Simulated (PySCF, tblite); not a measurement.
# CH₁₂BClN₂Si₂: geometry, infrared bands and NMR shifts

Wanted: the infrared bands and NMR shifts of CH₁₂BClN₂Si₂ (`C[SiH2]N([SiH3])[B@H-]([NH3+])Cl`), by calculation.

The runs use tblite 0.8.0 and PySCF 2.14.0, with density-fitted response routines of our own; the level of theory stands in each step. All values are computed, except where a source is named. Atoms count from 0, in the outputs and in this text.

## Step 1: Starting geometry

19 atoms, charge 0, multiplicity 1; geometry from: force field or distance geometry start.

Bonds of the start (Å): C0–Si1 1.86, Si1–N2 1.75, N2–Si3 1.77, N2–B4 1.50, B4–N5 1.52, B4–Cl6 1.86, C0–H7 1.11, C0–H8 1.11, C0–H9 1.10, Si1–H10 1.49, Si1–H11 1.48, Si3–H12 1.48, Si3–H13 1.46, Si3–H14 1.47, B4–H15 1.20, N5–H16 1.04, N5–H17 1.06, N5–H18 1.05.

## Step 2: Optimising the geometry with GFN2-xTB

Job settings and geometry (Å):

```
{"job": {"kind": "relax", "xc": "GFN2-xTB", "basis": "xTB"}, "charge": 0, "multiplicity": 1}
C      2.086900    -1.295200     0.062600
Si     1.186200    -0.270700     1.331800
N     -0.149000     0.588400     0.590100
Si     0.291500     1.616200    -0.787200
B     -1.428800    -0.190500     0.463300
N     -2.107700    -0.152500    -0.897000
Cl    -2.632600     0.515600     1.687500
H      2.164600    -0.686300    -0.863300
H      1.541800    -2.241900    -0.130900
H      3.087100    -1.508500     0.468400
H      0.662000    -1.106800     2.443900
H      2.106000     0.751400     1.879200
H      1.375400     2.497300    -0.294000
H     -0.786500     2.514400    -1.204900
H      0.858700     0.864800    -1.914100
H     -1.301400    -1.341700     0.767700
H     -2.260000     0.809800    -1.262800
H     -1.638500    -0.794200    -1.591600
H     -3.065500    -0.560300    -0.756200
```

Started as:

```
$ OMP_NUM_THREADS=1 python probes_run.py task.json out
```

This one command runs all jobs of the session in turn.

Standard output:

```text
step      E/eV     max force
  0    -637.47534    2.829
  1    -637.75617    1.049
  2    -637.84306    0.667
  3    -637.89197    0.469
  4    -637.92670    0.425
  5    -637.94400    0.451
  6    -637.96244    0.370
  7    -637.97905    0.320
  8    -637.99211    0.324
  9    -638.00337    0.260
 10    -638.01503    0.255
 11    -638.02746    0.404
 12    -638.03943    0.389
 13    -638.04926    0.218
 14    -638.05747    0.224
 15    -638.06605    0.207
 16    -638.07577    0.278
 17    -638.08408    0.210
 18    -638.08972    0.170
 19    -638.09416    0.166
 20    -638.09842    0.212
 21    -638.10280    0.201
 22    -638.10744    0.175
 23    -638.11250    0.177
 24    -638.11816    0.241
 25    -638.12381    0.219
 26    -638.12756    0.120
 27    -638.12969    0.127
 28    -638.13185    0.129
 29    -638.13499    0.179
 30    -638.13918    0.228
 31    -638.14315    0.205
 32    -638.14549    0.104
 33    -638.14671    0.083
 34    -638.14785    0.097
 35    -638.14923    0.127
 36    -638.15056    0.126
 37    -638.15154    0.075
 38    -638.15220    0.067
 39    -638.15277    0.056
 40    -638.15327    0.050
 41    -638.15367    0.055
 42    -638.15401    0.054
 43    -638.15434    0.042
 44    -638.15467    0.046
 45    -638.15501    0.047
 46    -638.15536    0.064
 47    -638.15574    0.060
 48    -638.15612    0.047
 49    -638.15642    0.040
 50    -638.15663    0.034
 51    -638.15683    0.032
 52    -638.15711    0.041
 53    -638.15748    0.048
 54    -638.15793    0.047
 55    -638.15839    0.043
 56    -638.15890    0.062
 57    -638.15948    0.072
 58    -638.16011    0.062
 59    -638.16072    0.057
 60    -638.16134    0.071
 61    -638.16204    0.075
 62    -638.16298    0.086
 63    -638.16420    0.095
 64    -638.16549    0.081
 65    -638.16671    0.092
 66    -638.16771    0.082
 67    -638.16867    0.077
 68    -638.16932    0.061
 69    -638.16998    0.056
 70    -638.17081    0.062
 71    -638.17205    0.096
 72    -638.17379    0.115
 73    -638.17547    0.110
 74    -638.17677    0.074
 75    -638.17775    0.082
 76    -638.17826    0.133
 77    -638.17959    0.106
 78    -638.18085    0.070
 79    -638.18191    0.055
 80    -638.18252    0.054
 81    -638.18297    0.040
 82    -638.18336    0.038
 83    -638.18377    0.037
 84    -638.18410    0.037
 85    -638.18431    0.036
 86    -638.18446    0.033
 87    -638.18463    0.035
 88    -638.18487    0.050
 89    -638.18514    0.045
 90    -638.18533    0.024
 91    -638.18543    0.019
 92    -638.18550    0.017
 93    -638.18559    0.024
 94    -638.18572    0.026
 95    -638.18586    0.021
 96    -638.18598    0.021
 97    -638.18609    0.026
 98    -638.18622    0.028
 99    -638.18641    0.035
100    -638.18666    0.034
101    -638.18685    0.029
102    -638.18698    0.027
103    -638.18708    0.028
104    -638.18726    0.024
105    -638.18750    0.026
106    -638.18775    0.025
107    -638.18797    0.026
108    -638.18813    0.031
109    -638.18830    0.044
110    -638.18837    0.065
111    -638.18886    0.050
112    -638.18926    0.050
113    -638.18998    0.055
114    -638.19020    0.046
115    -638.19041    0.034
116    -638.19076    0.033
117    -638.19103    0.040
118    -638.19144    0.049
119    -638.19169    0.040
120    -638.19207    0.027
121    -638.19240    0.026
122    -638.19260    0.026
123    -638.19277    0.028
124    -638.19294    0.029
125    -638.19309    0.040
126    -638.19326    0.033
127    -638.19350    0.030
128    -638.19379    0.040
129    -638.19418    0.041
130    -638.19454    0.057
131    -638.19480    0.037
132    -638.19493    0.096
133    -638.19520    0.032
134    -638.19538    0.029
135    -638.19565    0.032
136    -638.19595    0.047
137    -638.19651    0.067
138    -638.19737    0.081
139    -638.19855    0.101
140    -638.20002    0.098
141    -638.20172    0.098
142    -638.20258    0.209
143    -638.20419    0.102
144    -638.20515    0.078
145    -638.20603    0.058
146    -638.20655    0.058
147    -638.20726    0.062
148    -638.20785    0.068
149    -638.20837    0.067
150    -638.20904    0.083
151    -638.20966    0.076
152    -638.21019    0.051
153    -638.21063    0.062
154    -638.21113    0.045
155    -638.21186    0.050
156    -638.21270    0.056
157    -638.21330    0.060
158    -638.21409    0.076
159    -638.21489    0.069
160    -638.21593    0.098
161    -638.21735    0.081
162    -638.21876    0.062
163    -638.21946    0.066
164    -638.22079    0.094
165    -638.22184    0.095
166    -638.22335    0.099
167    -638.22443    0.113
168    -638.22637    0.132
169    -638.22803    0.091
170    -638.22981    0.092
171    -638.23154    0.080
172    -638.23204    0.092
173    -638.23267    0.061
174    -638.23325    0.079
175    -638.23405    0.059
176    -638.23493    0.070
177    -638.23560    0.053
178    -638.23652    0.078
179    -638.23730    0.082
180    -638.23803    0.062
181    -638.23894    0.058
182    -638.24006    0.056
183    -638.24064    0.049
184    -638.24131    0.045
185    -638.24142    0.113
186    -638.24224    0.038
187    -638.24262    0.036
188    -638.24317    0.043
189    -638.24343    0.048
190    -638.24405    0.044
191    -638.24443    0.044
192    -638.24465    0.050
193    -638.24480    0.033
194    -638.24504    0.032
195    -638.24547    0.042
196    -638.24569    0.029
197    -638.24590    0.032
198    -638.24608    0.038
199    -638.24629    0.043
200    -638.24655    0.041
201    -638.24676    0.027
202    -638.24689    0.030
203    -638.24699    0.021
204    -638.24709    0.032
205    -638.24718    0.027
206    -638.24728    0.025
207    -638.24741    0.036
208    -638.24759    0.035
209    -638.24781    0.042
210    -638.24806    0.044
211    -638.24831    0.043
212    -638.24862    0.057
213    -638.24899    0.058
214    -638.24936    0.045
215    -638.24965    0.037
216    -638.24991    0.047
217    -638.25022    0.058
218    -638.25058    0.059
219    -638.25087    0.038
220    -638.25106    0.040
221    -638.25126    0.036
222    -638.25148    0.037
223    -638.25169    0.031
224    -638.25187    0.028
225    -638.25201    0.021
226    -638.25212    0.020
227    -638.25221    0.017
228    -638.25226    0.017
229    -638.25231    0.015
230    -638.25236    0.020
231    -638.25243    0.017
232    -638.25249    0.016
233    -638.25255    0.016
234    -638.25262    0.021
235    -638.25274    0.031
236    -638.25291    0.034
237    -638.25314    0.037
238    -638.25342    0.048
239    -638.25381    0.050
240    -638.25427    0.063
241    -638.25479    0.077
242    -638.25531    0.055
243    -638.25579    0.035
244    -638.25601    0.031
245    -638.25641    0.052
246    -638.25675    0.039
247    -638.25704    0.028
248    -638.25721    0.027
249    -638.25735    0.032
250    -638.25747    0.032
251    -638.25760    0.030
252    -638.25779    0.032
253    -638.25791    0.027
254    -638.25804    0.018
255    -638.25815    0.017
256    -638.25825    0.016
257    -638.25833    0.017
258    -638.25838    0.015
259    -638.25841    0.014
260    -638.25844    0.013
261    -638.25848    0.017
262    -638.25854    0.020
263    -638.25859    0.020
264    -638.25867    0.023
265    -638.25877    0.019
266    -638.25889    0.024
267    -638.25906    0.027
268    -638.25922    0.022
269    -638.25934    0.023
270    -638.25942    0.017
271    -638.25948    0.029
272    -638.25956    0.029
273    -638.25966    0.025
274    -638.25979    0.027
275    -638.25994    0.041
276    -638.26013    0.039
277    -638.26031    0.033
278    -638.26045    0.026
279    -638.26056    0.027
280    -638.26066    0.041
281    -638.26073    0.024
282    -638.26077    0.011
283    -638.26079    0.008
```

Relaxation path: (not every step is listed)

| step | energy from step 0 (eV) | largest force (eV/Å) |
| --- | --- | --- |
| 0 | 0.0000 | 2.8290 |
| 1 | -0.2808 | 1.0485 |
| 2 | -0.3677 | 0.6673 |
| 3 | -0.4166 | 0.4692 |
| 4 | -0.4514 | 0.4248 |
| 5 | -0.4687 | 0.4513 |
| 6 | -0.4871 | 0.3695 |
| 7 | -0.5037 | 0.3203 |
| 8 | -0.5168 | 0.3239 |
| 35 | -0.6739 | 0.1271 |
| 62 | -0.6876 | 0.0863 |
| 89 | -0.7098 | 0.0449 |
| 116 | -0.7154 | 0.0327 |
| 143 | -0.7289 | 0.1015 |
| 170 | -0.7545 | 0.0916 |
| 197 | -0.7706 | 0.0322 |
| 224 | -0.7765 | 0.0275 |
| 251 | -0.7823 | 0.0296 |
| 278 | -0.7851 | 0.0260 |
| 279 | -0.7852 | 0.0271 |
| 280 | -0.7853 | 0.0412 |
| 281 | -0.7854 | 0.0242 |
| 282 | -0.7854 | 0.0114 |
| 283 | -0.7855 | 0.0082 |

Distances of close pairs at the start and the end, largest changes first:

| bond | before (Å) | after (Å) | change (Å) |
| --- | --- | --- | --- |
| B4–N5 | 1.521 | 1.683 | +0.162 |
| N5–H17 | 1.056 | 1.016 | -0.040 |
| N5–H18 | 1.050 | 1.017 | -0.033 |
| B4–Cl6 | 1.856 | 1.824 | -0.033 |
| N2–Si3 | 1.774 | 1.744 | -0.030 |
| C0–Si1 | 1.863 | 1.890 | +0.027 |
| C0–H7 | 1.111 | 1.085 | -0.026 |
| C0–H8 | 1.109 | 1.085 | -0.025 |

The next job starts from the end point, and lists it.

## Step 3: Infrared spectrum with GFN2-xTB

Job settings and geometry (Å):

```
{"job": {"kind": "ir", "xc": "GFN2-xTB", "basis": "xTB"}, "charge": 0, "multiplicity": 1}
C      2.614376    -0.991242    -0.021171
Si     1.002476    -0.819016     0.950222
N     -0.106103     0.293801     0.218050
Si     0.333328     1.575940    -0.879880
B     -1.490449     0.294276     0.742493
N     -2.440455    -0.412149    -0.453288
Cl    -2.224622     1.962089     0.816499
H      3.190393    -0.072426    -0.010070
H      2.447149    -1.266852    -1.056949
H      3.223167    -1.766283     0.432091
H      0.320675    -2.132680     0.956132
H      1.315095    -0.433835     2.335043
H      0.588635     2.843187    -0.201192
H     -0.765696     1.720296    -1.855986
H      1.508598     1.122332    -1.619443
H     -1.681521    -0.315895     1.736729
H     -2.252141     0.126186    -1.297521
H     -2.167249    -1.381188    -0.588551
H     -3.425460    -0.337290    -0.210668
```

Standard output:

```text
mode    cm-1     km/mol
  1      24.2      3.17
  2      39.6      5.17
  3     120.9     11.18
  4     136.4      1.52
  5     143.6      1.67
  6     153.0      6.52
  7     171.2      0.23
  8     187.2      0.80
  9     207.0      3.02
 10     268.5      8.04
 11     312.7      2.34
 12     359.4      8.02
 13     476.7     27.75
 14     531.8     54.45
 15     554.9     21.46
 16     581.5     72.75
 17     596.8     78.69
 18     610.1     51.89
 19     626.3     55.77
 20     705.2    136.97
 21     746.6     16.50
 22     761.4      6.74
 23     775.5    115.54
 24     784.3    178.35
 25     789.7    237.05
 26     799.3    138.09
 27     825.7    144.64
 28     840.8    483.28
 29     852.7    170.01
 30     996.0    192.94
 31    1014.4    172.57
 32    1050.1    311.85
 33    1110.8    536.62
 34    1213.0    297.78
 35    1375.0     13.50
 36    1459.9     52.53
 37    1475.8     49.50
 38    1497.9      0.10
 39    1501.1      0.51
 40    2105.4    339.70
 41    2120.6    437.11
 42    2185.4    262.64
 43    2270.3    488.58
 44    2281.6    193.64
 45    2526.7    146.92
 46    3048.3     38.20
 47    3052.5     51.41
 48    3055.1     12.64
 49    3360.1     24.59
 50    3388.9     33.41
 51    3412.0     11.24
```

The strongest bands and the atoms that carry them (share of the mass-weighted mode):

| cm⁻¹ | km/mol | atoms |
| --- | --- | --- |
| 841 | 483.3 | H13 37 %, H14 31 % |
| 1050 | 311.9 | N2 59 %, B4 28 % |
| 1111 | 536.6 | H15 55 %, N2 22 %, B4 19 % |
| 1213 | 297.8 | H16 32 %, H18 27 %, H17 26 %, N5 14 % |
| 2105 | 339.7 | H10 91 % |
| 2121 | 437.1 | H13 92 % |
| 2185 | 262.6 | H11 95 % |
| 2270 | 488.6 | H12 49 %, H14 46 % |

## Step 4: Chemical shifts: PBE0/pcSseg-1

Same as in step 3 but for these lines:

```diff
@@ -1,2 +1,2 @@
-{"job": {"kind": "ir", "xc": "GFN2-xTB", "basis": "xTB"}, "charge": 0, "multiplicity": 1}
+{"job": {"kind": "nmr", "xc": "PBE0", "basis": "pcSseg-1"}, "charge": 0, "multiplicity": 1}
 C      2.614376    -0.991242    -0.021171
```

With the program's defaults for keys left out, this is: GIAO PBE0/pcSseg-1 NMR shielding, non-relativistic, gas phase.

Standard output:

```text
coarse grid: 16608 points
cycle   1  E = -1218.2100662616  dE =  4.552e-01  |g| = 5.932e-01  |ddm| = 3.776e+00
cycle   2  E = -1218.1530356091  dE =  5.703e-02  |g| = 7.892e-01  |ddm| = 1.450e+00
cycle   3  E = -1218.2934703301  dE = -1.404e-01  |g| = 1.259e-01  |ddm| = 9.009e-01
cycle   4  E = -1218.2968425230  dE = -3.372e-03  |g| = 3.566e-02  |ddm| = 1.611e-01
cycle   5  E = -1218.2971238955  dE = -2.814e-04  |g| = 7.611e-03  |ddm| = 3.664e-02
cycle   6  E = -1218.2971380504  dE = -1.415e-05  |g| = 2.398e-03  |ddm| = 1.087e-02
cycle   7  E = -1218.2971393625  dE = -1.312e-06  |g| = 2.481e-04  |ddm| = 2.700e-03
final grid: 144464 points
cycle   8  E = -1218.3278292495  dE = -4.882e-05  |g| = 8.481e-03  |ddm| = 4.074e-02
cycle   9  E = -1218.3278179532  dE =  1.130e-05  |g| = 1.100e-02  |ddm| = 1.754e-02
cycle  10  E = -1218.3278448385  dE = -2.689e-05  |g| = 1.366e-03  |ddm| = 1.040e-02
cycle  11  E = -1218.3278451877  dE = -3.492e-07  |g| = 4.111e-04  |ddm| = 1.567e-03
cycle  12  E = -1218.3278452244  dE = -3.670e-08  |g| = 7.719e-05  |ddm| = 3.639e-04
cycle  13  E = -1218.3278452256  dE = -1.172e-09  |g| = 2.549e-05  |ddm| = 1.036e-04
cycle  14  E = -1218.3278452257  dE = -1.392e-10  |g| = 5.855e-06  |ddm| = 2.488e-05
converged SCF energy = -1218.3278452257

GIAO shielding tensors (ppm)
atom      isotropic    diamagn.    paramagn.     s11        s22        s33       span
  0 C      188.657     254.482     -65.826    182.429    187.372    196.169     13.740
  1 Si     380.627     881.210    -500.582    329.586    376.362    435.934    106.348
  2 N      244.529     331.092     -86.563    208.714    244.046    280.827     72.113
  3 Si     418.989     881.353    -462.364    381.362    407.925    467.678     86.316
  4 B      105.000     186.814     -81.815     92.764    106.410    115.825     23.061
  5 N      201.949     319.295    -117.346    172.851    209.537    223.458     50.608
  6 Cl     908.801    1149.437    -240.635    835.789    924.671    965.944    130.156
  7 H       31.187      31.316      -0.129     26.790     29.621     37.151     10.361
  8 H       31.413      32.552      -1.138     27.120     29.745     37.375     10.256
  9 H       31.757      28.706       3.050     27.451     28.031     39.789     12.338
 10 H       26.906      31.004      -4.098     22.536     26.415     31.767      9.232
 11 H       26.723      29.896      -3.173     22.587     25.385     32.197      9.610
 12 H       26.915      29.980      -3.065     22.926     24.886     32.932     10.006
 13 H       26.888      30.917      -4.029     23.045     26.043     31.576      8.531
 14 H       27.351      32.155      -4.805     22.883     27.889     31.280      8.397
 15 H       27.922      29.866      -1.945     25.038     27.937     30.789      5.750
 16 H       28.054      31.677      -3.624     22.924     27.301     33.936     11.012
 17 H       29.020      31.470      -2.450     22.795     25.761     38.502     15.707
 18 H       29.092      28.715       0.377     22.643     26.044     38.589     15.946
```

It took 30 s on 1 thread of Intel Xeon 6975P-C, shared host; peak memory 0.9 GiB.

The references, computed at this level on geometries of the same kind, shield at (ppm): 1H TMS 31.72, 13C TMS 186.9, 29Si TMS 349.2, 15N NH3 267.7, 11B BF3·OEt2 100.1, 35Cl HCl 950. Their shielding less the atom's gives the shift. The references are single molecules in the gas phase, so shifts against H2O, NH3 or PH3 are not on the usual liquid scales. Atoms listed in one row are averaged.

| atoms | environment | σ (ppm) | δ (ppm) | δ scaled to CDCl3 |
| --- | --- | --- | --- | --- |
| C0 | methyl carbon bonded to Si | 188.7 | -1.7 | -3.6 |
| H11 | hydrogen on a silicon bonded to C, N | 26.72 | 4.99 | – |
| H10 | hydrogen on a silicon bonded to C, N | 26.91 | 4.81 | – |
| H12, H13, H14 | hydrogen on a silicon bonded to N | 27.05 | 4.67 | – |
| H15 | hydrogen on a boron bonded to Cl, 2 N | 27.92 | 3.80 | – |
| H16, H17, H18 | hydrogen on a donor nitrogen of a Lewis adduct | 28.72 | 3.00 | – |
| H7, H8, H9 | hydrogen on a methyl carbon bonded to Si | 31.45 | 0.26 | 0.35 |
| Si1 | silicon bonded to C, N, 2 H | 380.6 | -31.5 | – |
| Si3 | silicon bonded to N, 3 H | 419.0 | -69.8 | – |
| N5 | donor nitrogen of a Lewis adduct | 201.9 | 65.8 | – |
| N2 | nitrogen bonded to B, 2 Si | 244.5 | 23.2 | – |
| B4 | boron bonded to Cl, 2 N, H | 105.0 | -4.9 | – |
| Cl6 | chlorine bonded to B | 909 | 41 | – |

The scaled column applies a straight-line fit of computed shieldings to shifts measured in CDCl3, with any fitted terms for Cl, Br or S neighbours (root-mean-square error 0.16 ppm for H, 1.9 ppm for C).

Charges from the same density, by scheme (e):

| atoms | Mulliken | IAO | Hirshfeld | ESP fit |
| --- | --- | --- | --- | --- |
| C0 | -0.65 | -0.73 | -0.22 | -0.68 |
| Si1 | 0.80 | 0.91 | 0.36 | 0.73 |
| N2 | -0.99 | -0.86 | -0.34 | -0.44 |
| Si3 | 0.62 | 0.73 | 0.31 | 0.42 |
| B4 | 0.28 | 0.03 | 0.07 | 0.20 |
| N5 | -0.34 | -0.45 | -0.10 | -0.71 |
| Cl6 | -0.34 | -0.23 | -0.15 | -0.29 |

Mayer bond orders: C0–Si1 0.96, Si1–N2 0.93, N2–Si3 0.93, N2–B4 0.91, B4–N5 0.56, B4–Cl6 0.95.

## Step 5: What came out

| quantity | value |
| --- | --- |
| strongest single infrared mode (GFN2-xTB) | 1111 cm⁻¹, 537 km/mol |
| zero-point energy (GFN2-xTB) | 85.0 kcal/mol |
| 13C shifts against TMS (PBE0/pcSseg-1) | -1.7 ppm |
| 1H shifts against TMS (PBE0/pcSseg-1) | 4.99, 4.81, 4.67, 3.80, 3.00, 0.26 ppm |
| 29Si shifts against TMS (PBE0/pcSseg-1) | -31.5, -69.8 ppm |
| 15N shifts against NH3 (PBE0/pcSseg-1) | 65.8, 23.2 ppm |
| 11B shifts against BF3·OEt2 (PBE0/pcSseg-1) | -4.9 ppm |
| 35Cl shifts against HCl (PBE0/pcSseg-1) | 41 ppm |

What this shows: The optimisation took 283 steps and gained 0.785 eV; among the bonded pairs, B4–N5 changed most, from 1.521 to 1.683 Å. No mode is imaginary among the 51: a minimum at this level. The strongest single mode, at 1111 cm⁻¹, moves mainly H15. GFN2-xTB is a fitted tight-binding method: band positions and strengths are rough. Its intensities can rank the bands wrongly. At PBE0/pcSseg-1: Shielding is most anisotropic at Cl6 (span 130 ppm, paramagnetic term -241 ppm).
